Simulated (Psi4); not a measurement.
# GeH3O (SMILES [O][GeH3]) at UTPSSh/def2-TZVP

What is the vertical ionisation energy of GeH3O at UTPSSh/def2-TZVP? 

Program for the calculation: Psi4 1.11.

## (1) Starting point

GeH3O has 5 atoms, charge 0, and is taken as a doublet. SMILES: `[O][GeH3]`. Geometry: relaxed at PBE0-D4/def2-TZVP.

Bond lengths: O1–Ge2 1.795 Å, Ge2–H3 1.536 Å, Ge2–H4 1.536 Å, Ge2–H5 1.537 Å. Angles: O1–Ge2–H3 109.7°, O1–Ge2–H4 109.7°, O1–Ge2–H5 102.4°, H3–Ge2–H4 111.5°, H3–Ge2–H5 111.6°, H4–Ge2–H5 111.6°.

## (2) Energy and gradient at UTPSSh/def2-TZVP

job.dat

```
memory 2.2 GB

molecule geom {
  0 2
  O     -1.443900     0.418600     0.777300
  Ge     0.072300    -0.056300    -0.056900
  H     -0.162200    -0.091200    -1.574700
  H      0.548000    -1.418100     0.471500
  H      1.035700     1.073400     0.341400
  symmetry c1
  no_reorient
  no_com
}

set basis def2-TZVP
set reference uks
set puream true
set e_convergence 1e-09
set d_convergence 1e-08
set scf_type pk
set dft_radial_points 99
set dft_spherical_points 590
set maxiter 100

E, wfn = gradient("tpssh", return_wfn=True)
oeprop(wfn, "MULLIKEN_CHARGES", "DIPOLE", "WIBERG_LOWDIN_INDICES", title="TPSSH")
```

Run with:

```
$ psi4 -i job.dat -o job.out -n 1
```

job.out:

```text
[...]
  Running in c1 symmetry.
[...]
  Nuclear repulsion =  113.909881399441815
[...]
  Multiplicity = 2
[...]
  Nalpha       = 22
  Nbeta        = 21
[...]
    Number of basis functions: 97
[...]
   @UKS iter   1: -2152.30452744781542   -1.68356e+00   3.23390e-02 ADIIS/DIIS
[...]
   @UKS iter  19: -2153.95618601070328   -4.09273e-11   9.00542e-09 DIIS
[...]
   @S^2 Observed:                7.539061819E-01
[...]
  @UKS Final Energy: -2153.95618601070328
   => Energetics <=
    Nuclear Repulsion Energy =            113.9098813994418151
    One-Electron Energy =               -3226.4397223458076951
    Two-Electron Energy =                1038.5796035318467148
    DFT Exchange-Correlation Energy =     -80.0059485961842114
    Empirical Dispersion Energy =           0.0000000000000000
    VV10 Nonlocal Energy =                  0.0000000000000000
    Total Energy =                      -2153.9561860107032771
[...]
  -Total Gradient:
     Atom            X                  Y                   Z
    ------   -----------------  -----------------  -----------------
       1        0.001875314426    -0.000793615561    -0.001165952105
       2       -0.001395993477     0.000994195194     0.001118740289
       3       -0.000397505604    -0.000039345255    -0.000356536512
       4       -0.000181444315    -0.000438686026     0.000255249956
       5        0.000106195005     0.000276421642     0.000145572922
[...]
 Multipole Moments:
 ------------------------------------------------------------------------------------
     Multipole            Electronic (a.u.)      Nuclear  (a.u.)        Total (a.u.)
 ------------------------------------------------------------------------------------
 L = 1.  Multiply by 2.5417464519 to convert [e a0] to [Debye]
 Dipole X            :         15.4372238          -14.7702884            0.6669354
 Dipole Y            :         -2.3007404            2.1000526           -0.2006877
 Dipole Z            :         -7.2323196            6.8706662           -0.3616533
 Magnitude           :                                                    0.7847748
[...]
  Mulliken Charges: (a.u.)
   Center  Symbol    Alpha    Beta     Spin     Total
       1     O     4.64368  3.68846  0.95522 -0.33215
       2    GE    15.80873 15.85498 -0.04626  0.33629
       3     H     0.50936  0.49849  0.01087 -0.00784
       4     H     0.50937  0.49848  0.01089 -0.00785
       5     H     0.52886  0.45959  0.06927  0.01155
   Total alpha = 22.00000, Total beta = 21.00000, Total charge =  0.00000
  Wiberg Bond Indices using Orthogonal Lowdin Orbitals:
  Total Bond Index:
[...]
```

Run time: 2.8 min. Hardware: 1 thread of AMD EPYC 7R43 (Zen 3), shared host; peak memory 1.2 GiB.

## (3) The singlet cation: a single-point energy at TPSSh/def2-TZVP

geh3o.py

```python
import psi4

psi4.set_memory('2200 MB')
psi4.set_num_threads(1)
psi4.set_output_file('geh3o.out', False)

mol = psi4.geometry("""
1 1
O     -1.443900     0.418600     0.777300
Ge     0.072300    -0.056300    -0.056900
H     -0.162200    -0.091200    -1.574700
H      0.548000    -1.418100     0.471500
H      1.035700     1.073400     0.341400
units angstrom
symmetry c1
no_reorient
no_com
""")

options = {'basis': 'def2-TZVP', 'puream': True, 'e_convergence': 1e-09, 'd_convergence': 1e-08, 'scf_type': 'pk', 'dft_radial_points': 99, 'dft_spherical_points': 590}
psi4.set_options(options)

e, wfn = psi4.energy("tpssh", return_wfn=True)
psi4.oeprop(wfn, "WIBERG_LOWDIN_INDICES", "DIPOLE", "MULLIKEN_CHARGES")
print(f'total energy {e:.8f} hartree = {e * 27.211386:.5f} eV')
```

Run with:

```
$ python geh3o.py
```

geh3o.out:

```text
[...]
  Running in c1 symmetry.
[...]
  Nuclear repulsion =  113.909881399441815
[...]
  Multiplicity = 1
[...]
  Nalpha       = 21
  Nbeta        = 21
[...]
    Number of basis functions: 97
[...]
   @RKS iter   1: -2151.85547582498339   -1.23451e+00   3.23865e-02 ADIIS/DIIS
[...]
   @RKS iter  20: -2153.49580880023041   -1.09139e-11   2.60276e-09 DIIS
[...]
    Orbital Energies [Eh]
    ---------------------
    Doubly Occupied:
       1A   -398.773104     2A    -49.887394     3A    -44.380278
       4A    -44.379101     5A    -44.377840     6A    -19.444243
       7A     -6.457456     8A     -4.626378     9A     -4.623870
      10A     -4.619486    11A     -1.466038    12A     -1.460541
      13A     -1.456166    14A     -1.455313    15A     -1.454971
      16A     -1.222695    17A     -0.818918    18A     -0.653817
      19A     -0.644813    20A     -0.635566    21A     -0.572162
[...]
  @RKS Final Energy: -2153.49580880023041
   => Energetics <=
    Nuclear Repulsion Energy =            113.9098813994418151
    One-Electron Energy =               -3213.9760870425084249
    Two-Electron Energy =                1026.2166972966040248
    DFT Exchange-Correlation Energy =     -79.6463004537683759
    Empirical Dispersion Energy =           0.0000000000000000
    VV10 Nonlocal Energy =                  0.0000000000000000
    Total Energy =                      -2153.4958088002304066
[...]
 Multipole Moments:
 ------------------------------------------------------------------------------------
     Multipole            Electronic (a.u.)      Nuclear  (a.u.)        Total (a.u.)
 ------------------------------------------------------------------------------------
 L = 1.  Multiply by 2.5417464519 to convert [e a0] to [Debye]
 Dipole X            :         15.2115615          -14.7702884            0.4412731
 Dipole Y            :         -2.0027083            2.1000526            0.0973444
 Dipole Z            :         -6.9515568            6.8706662           -0.0808905
 Magnitude           :                                                    0.4590655
[...]
  Mulliken Charges: (a.u.)
   Center  Symbol    Alpha    Beta     Spin     Total
       1     O     3.99446  3.99446  0.00000  0.01107
       2    GE    15.81641 15.81641  0.00000  0.36717
       3     H     0.41418  0.41418  0.00000  0.17164
       4     H     0.41415  0.41415  0.00000  0.17169
       5     H     0.36079  0.36079  0.00000  0.27843
   Total alpha = 21.00000, Total beta = 21.00000, Total charge =  1.00000
  Wiberg Bond Indices using Orthogonal Lowdin Orbitals:
[...]
```

On the terminal:

```text
total energy -2153.49580880 hartree = -58599.60570 eV
```

Wall time 75 s (1 thread of AMD EPYC 7R43 (Zen 3), shared host); peak memory 1.2 GiB.

## (4) Summary of results

At UTPSSh/def2-TZVP:

```
                                          quantity           value
                       doublet GeH3O: total energy  -2153.95619 Eh
                      doublet GeH3O: dipole moment          1.99 D
 doublet GeH3O: HOMO energy (highest over α and β)        -7.54 eV
  doublet GeH3O: LUMO energy (lowest over α and β)        -4.88 eV
                               doublet GeH3O: ⟨S²⟩           0.754
           doublet GeH3O: largest force on an atom      0.121 eV/Å
                      singlet cation: total energy  -2153.49581 Eh
                       singlet cation: HOMO energy       -15.57 eV
                       singlet cation: LUMO energy       -15.23 eV
                     singlet cation: HOMO–LUMO gap         0.34 eV
vertical ionisation energy (to the singlet cation)       12.528 eV
```

Removing an electron at fixed nuclei costs 12.53 eV (1209 kJ/mol). Only the singlet of the ionised species was computed; a triplet could lie lower. Mulliken charges (singlet cation) run from +0.01 on O1 to +0.37 on Ge2; they depend strongly on the basis.
